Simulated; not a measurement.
# A two-dimensional sheet of InAs of the honeycomb type: buckling against lattice constant, part 2 of 2

A grid of calculations on a two-dimensional sheet of InAs of the honeycomb type (2 atoms in the cell), to see where the energy is lowest and how it rises around there.

DFT PBE+D3(BJ), scalar-relativistic, plane waves, PAW. The steps go on from the part before.

**8. The run at (4.397 Å, 0.000 Å)**

input.yaml

```yaml
crystal:
  lattice:
    - [4.397, 0.0, 0.0]
    - [-2.1985, 3.8079137004, 0.0]
    - [0.0, 0.0, 28.0]
  atoms:
    - { symbol: In, position: [0.3333333333, 0.6666666667, 0.5] }
    - { symbol: As, position: [0.6666666667, 0.3333333333, 0.5] }
  periodic: [true, true, false]
basis:
  ecutwfc: 420
kpoints:
  mp_grid: { grid: [9, 9, 1] }
hamiltonian:
  xc: pbe
  pseudopotentials: { kind: paw, paw: { folder: soft_1 } }
  dispersion: d3bj
scf:
  occupations: { method: gaussian, width: 0.01 }
output:
  forces: true
  stress: true
  eigenvalues: true
```

Started as:

```bash
> dft run input.yaml --threads 1 --pin off --max-ram 3072MiB --backend cpu --events-out ev --progress --plain --runs-dir out
```

Log, shortened:

```text
[...]
SCF converged after 8 iterations
Free energy (F): -10453.860350 eV
[...]
E sigma→0 (E₀):  -10453.860281 eV
Entropy (-TS):   -0.000139 eV (-0.070 meV/atom)
Fermi energy:    -4.986067 eV
[...]
--- Forces (eV/Å), atoms counted from 1 ---
  atom   1  In     0.00000000     0.00000000    -0.00000000
  atom   2  As     0.00000000    -0.00000000     0.00000000
[...]
--- 2D stress c σ (N/m, compression-positive) ---
        0.364969       0.000000       0.000000
        0.000000       0.364969       0.000000
        0.000000       0.000000       0.000000
  P = ½ c Tr σ = 0.3650 N/m
--- Band table (eV; the first three rows and the last of 12) ---
  k-point 0: bands = ["-39.8306", "-39.8306", "-39.7096", "-39.7096", "-39.6811", "-19.6280", "-19.5220", "-19.5220", "-19.4016", "-19.4016", "-15.7648", "-6.6688", "-5.6827", "-5.6827", "-5.4928", "-0.9201", "-0.5301", "-0.5301"]
[...]
  ° read free of the cell's end (the report's vacuum.weakly_bound_levels)
```

Run time: 9.3 s. Hardware: 1 thread of Intel Xeon Platinum 8488C (Sapphire Rapids), shared host; peak memory 0.58 GiB.

From the log: work function 4.99 eV.

**9. Point (4.286 Å, 0.574 Å)**

input.yaml

```yaml
crystal:
  lattice:
    - [4.286, 0.0, 0.0]
    - [-2.143, 3.7117848806, 0.0]
    - [0.0, 0.0, 28.0]
  atoms:
    - { symbol: In, position: [0.3333333333, 0.6666666667, 0.51025] }
    - { symbol: As, position: [0.6666666667, 0.3333333333, 0.48975] }
  periodic: [true, true, false]
basis:
  ecutwfc: 420
kpoints:
  mp_grid: { grid: [9, 9, 1] }
hamiltonian:
  xc: pbe
  pseudopotentials: { kind: paw, paw: { folder: soft_1 } }
  dispersion: d3bj
scf:
  occupations: { method: gaussian, width: 0.01 }
output:
  forces: true
  stress: true
  eigenvalues: true
```

Started as:

```bash
> dft run input.yaml --threads 1 --pin off --max-ram 3072MiB --backend cpu --events-out ev --progress --plain --runs-dir out
```

Log, shortened:

```text
[...]
SCF converged after 9 iterations
Free energy (F): -10453.977888 eV
[...]
E sigma→0 (E₀):  -10453.977888 eV
Fermi energy:    -4.617229 eV
[...]
--- Forces (eV/Å), atoms counted from 1 ---
  atom   1  In     0.00000000    -0.00000000     0.28592201
  atom   2  As    -0.00000000     0.00000000    -0.28593210
[...]
--- 2D stress c σ (N/m, compression-positive) ---
        1.158660       0.000000       0.000000
        0.000000       1.158660       0.000000
        0.000000       0.000000       0.000000
  P = ½ c Tr σ = 1.1587 N/m
--- Band table (eV; the first three rows and the last of 12) ---
  k-point 0: bands = ["-39.5007", "-39.5007", "-39.4514", "-39.4514", "-39.4422", "-19.2031", "-19.0871", "-19.0871", "-18.9877", "-18.9877", "-15.6079", "-7.2055", "-5.0906", "-5.0906", "-4.1963", "-1.6454 (-1.6454°)", "-0.2508", "0.0105"]
[...]
  ° read free of the cell's end (the report's vacuum.weakly_bound_levels)
```

It took 9.5 s on 1 thread of Intel Xeon Platinum 8488C (Sapphire Rapids), shared host; peak memory 0.55 GiB.

Read from this run: gap on the mesh 0.84 eV; ionisation potential 4.61 eV (top face), 5.47 eV (bottom face); electron affinity 3.77 eV (top face), 4.62 eV (bottom face).

**10. Grid point (4.397 Å, 0.574 Å)**

input.yaml: that of step 9 with these lines changed.

```diff
@@ -2,4 +2,4 @@
   lattice:
-    - [4.286, 0.0, 0.0]
-    - [-2.143, 3.7117848806, 0.0]
+    - [4.397, 0.0, 0.0]
+    - [-2.1985, 3.8079137004, 0.0]
     - [0.0, 0.0, 28.0]
```

Started as:

```bash
> dft run input.yaml --threads 1 --pin off --max-ram 3072MiB --backend cpu --events-out ev --progress --plain --runs-dir out
```

Log, shortened:

```text
[...]
SCF converged after 9 iterations
Free energy (F): -10453.990827 eV
[...]
E sigma→0 (E₀):  -10453.990827 eV
Fermi energy:    -4.794035 eV
[...]
--- Forces (eV/Å), atoms counted from 1 ---
  atom   1  In     0.00000000     0.00000000     0.12472083
  atom   2  As    -0.00000000    -0.00000000    -0.12475478
[...]
--- 2D stress c σ (N/m, compression-positive) ---
       -0.559181       0.000000       0.000000
        0.000000      -0.559181       0.000000
        0.000000       0.000000       0.000000
  P = ½ c Tr σ = -0.5592 N/m
--- Band table (eV; the first three rows and the last of 12) ---
  k-point 0: bands = ["-39.5587", "-39.5587", "-39.5062", "-39.5062", "-39.4947", "-19.1975", "-19.0864", "-19.0864", "-19.0141", "-19.0141", "-15.4147", "-7.1606", "-5.2134", "-5.2134", "-4.5589", "-1.6635 (-1.6635°)", "-0.2339", "-0.2192"]
[...]
  ° read free of the cell's end (the report's vacuum.weakly_bound_levels)
```

Wall time 12 s (1 thread of Intel Xeon Platinum 8488C (Sapphire Rapids), shared host); peak memory 0.59 GiB.

Read from this run: gap on the mesh 0.47 eV (a mesh can miss band crossings, so it may be none).

**11. Changed: xc revpbe, scf.algorithm direct_min**

input.yaml: that of step 10 with these lines changed.

```diff
@@ -14,3 +14,3 @@
 hamiltonian:
-  xc: pbe
+  xc: revpbe
   pseudopotentials: { kind: paw, paw: { folder: soft_1 } }
@@ -19,5 +19,6 @@
   occupations: { method: gaussian, width: 0.01 }
+  algorithm: direct_min
 output:
   forces: true
+  eigenvalues: true
   stress: true
-  eigenvalues: true
```

Started as:

```bash
> dft run input.yaml --threads 1 --pin off --max-ram 3072MiB --backend cpu --events-out ev --progress --plain --runs-dir out
```

Log, shortened:

```text
Warning: RAYON_NUM_THREADS=1 ignored (pool sized by the plan → 1); use --threads N
[...]
[... 3 set-up lines as earlier in the session ...]
Functional definition: revPBE
[...]
Crystal: 2 atoms, lattice volume = 468.815 Å³
Basis set: ecut = 420 eV, 9231 PW (Γ), exchange–correlation on 60×60×384 points (8 copies of the dense FFT grid, shifted against one another)
Bands: 18, of which v1, the nominal top of the filled ones, is band 14 counted from 1 (13 counted from 0)
[... 1 set-up line as earlier in the session ...]
Space group: P3m1 (ITA 156), of the structure as read, at distance tolerance 7.8e-5 Å
k-points: 12 of 81 (time reversal used)
[...]
SCF iter   1: F=—  HF=-10464.965742 eV  |F-HF|=—  |Δ(HF+E_count)|=         —  Δρ=1.19e-2  dr2=1.74e0  ethr=6.08e-3  ⟨swp⟩=8.0  Hψ=1166  notcnv=0
[...]
SCF converged after 12 iterations
Stability not checked: this state was not tested for a lower state beside it, because a direct minimisation reached the state, and no test of it is asked (direct_minimisation; see scf.lower_state_search)
Free energy (F): -10464.557964 eV
[...]
E sigma→0 (E₀):  -10464.557964 eV
Fermi energy:    -4.658683 eV
[...]
--- Forces (eV/Å), atoms counted from 1 ---
  atom   1  In     0.00000000     0.00000000     0.16987699
  atom   2  As    -0.00000000    -0.00000000    -0.16987715
[...]
--- 2D stress c σ (N/m, compression-positive) ---
       -0.382650       0.000000       0.000000
        0.000000      -0.382650       0.000000
        0.000000       0.000000       0.000000
  P = ½ c Tr σ = -0.3826 N/m
--- Band table (eV; the first three rows and the last of 12) ---
  k-point 0: bands = ["-39.4180", "-39.4180", "-39.3642", "-39.3642", "-39.3522", "-19.1227", "-19.0075", "-19.0075", "-18.9358", "-18.9358", "-15.2827", "-7.0300", "-5.1079", "-5.1079", "-4.3880", "-1.5733 (-1.5734°)", "-0.2715", "-0.0904"]
[...]
  ° read free of the cell's end (the report's vacuum.weakly_bound_levels)
```

Run time: 34 s. Hardware: 1 thread of Intel Xeon Platinum 8488C (Sapphire Rapids), shared host; peak memory 0.61 GiB.

```tsv
run	ending	energy change	gap (eV)	force (eV/Å)	cycles	time
step 10	converged	-	0.47	0.12	9	12 s
variant	converged	not comparable	0.54	0.17	12	34 s
```

A change of functional puts the total energy on another scale; the gap on the mesh goes from 0.47 to 0.54 eV and the largest force goes from 0.12 to 0.17 eV/Å. Cost: 12 SCF cycles against 9, 34 s against 12 s.

**12. Energy over the grid**

64 points were computed. Energies in meV/atom, from the lowest computed point:

| buckling: height of In1 above As2 (Å) ↓, lattice constant a of the sheet (both vectors scaled alike) (Å) → | 4.119 | 4.174 | 4.230 | 4.286 | 4.342 | 4.397 | 4.453 | 4.509 |
| --- | --- | --- | --- | --- | --- | --- | --- | --- |
| 1.004 | 97 | 79 | 71 | 74 | 85 | 103 | 127 | 157 |
| 0.861 | 71 | 42 | 26 | 20 | 25 | 38 | 59 | 87 |
| 0.717 | 83 | 42 | 16 | 2 | 0 | 8 | 24 | 48 |
| 0.574 | 123 | 70 | 34 | 12 | 3 | 5 | 17 | 38 |
| 0.430 | 177 | 114 | 68 | 39 | 25 | 22 | 30 | 46 |
| 0.287 | 231 | 159 | 107 | 72 | 53 | 45 | 48 | 62 |
| 0.143 | 270 | 193 | 136 | 98 | 74 | 63 | 65 | 78 |
| 0.000 | 284 | 205 | 147 | 108 | 82 | 71 | 72 | 84 |

Geometry at the lowest point:

```xyz
2
Lattice="4.342 0.000 0.000 -2.171 3.760 0.000 0.000 0.000 28.000" Properties=species:S:1:pos:R:3 pbc="T T T"
In    0.000    2.507   14.358
As    2.171    1.253   13.642
```

On the same grid, band gap on the k-mesh (eV):

| buckling: height of In1 above As2 (Å) ↓, lattice constant a of the sheet (both vectors scaled alike) (Å) → | 4.119 | 4.174 | 4.230 | 4.286 | 4.342 | 4.397 | 4.453 | 4.509 |
| --- | --- | --- | --- | --- | --- | --- | --- | --- |
| 1.004 | 0.63 | 0.69 | 0.75 | 0.79 | 0.84 | 0.87 | 0.82 | 0.77 |
| 0.861 | 1.05 | 1.11 | 1.09 | 1.02 | 0.94 | 0.87 | 0.79 | 0.72 |
| 0.717 | 1.29 | 1.20 | 1.09 | 0.98 | 0.88 | 0.78 | 0.69 | 0.55 |
| 0.574 | 1.30 | 1.17 | 1.03 | 0.84 | 0.65 | 0.47 | 0.31 | 0.17 |
| 0.430 | 1.26 | 1.00 | 0.75 | 0.52 | 0.30 | 0.11 | 0.00 | 0.00 |
| 0.287 | 1.05 | 0.77 | 0.50 | 0.25 | 0.01 | 0.00 | 0.00 | 0.00 |
| 0.143 | 0.91 | 0.62 | 0.34 | 0.06 | 0.00 | 0.00 | 0.00 | 0.00 |
| 0.000 | 0.87 | 0.57 | 0.28 | 0.01 | 0.00 | 0.00 | 0.00 | 0.00 |

**13. What came out**

The summary covers parts 1 to 2.

| quantity | value |
| --- | --- |
| lowest point | (4.342 Å, 0.717 Å) |
| highest computed point | (4.119 Å, 0.000 Å), 284 meV/atom above the lowest |
| lowest point against the relaxed sheet | +0.004 eV |
| band gap on the k-mesh (eV) | 0.00 at (4.342 Å, 0.000 Å) to 1.30 at (4.119 Å, 0.574 Å); 0.88 at the lowest point |
| time for all points | 11 min on 1 thread, shared host |
| step 11, run with xc revpbe, scf.algorithm direct_min (against step 10) | converged; the gap on the mesh goes from 0.47 to 0.54 eV; the largest force goes from 0.12 to 0.17 eV/Å |

What this shows: The lowest computed point is at (4.342 Å, 0.717 Å). No other kind of well shows on this grid. The highest computed point, (4.119 Å, 0.000 Å), lies 284 meV/atom above the lowest. Round the minimum the valley is somewhat tilted: raising the first coordinate shifts the best value of the second coordinate downwards (coupling k₁₂/√(k₁₁k₂₂) about 0.4). The gap on the mesh closes on part of the grid.

The gaps are Kohn-Sham values of a semilocal functional, not quasiparticle or optical gaps. Such gaps usually fall short of the measured ones.
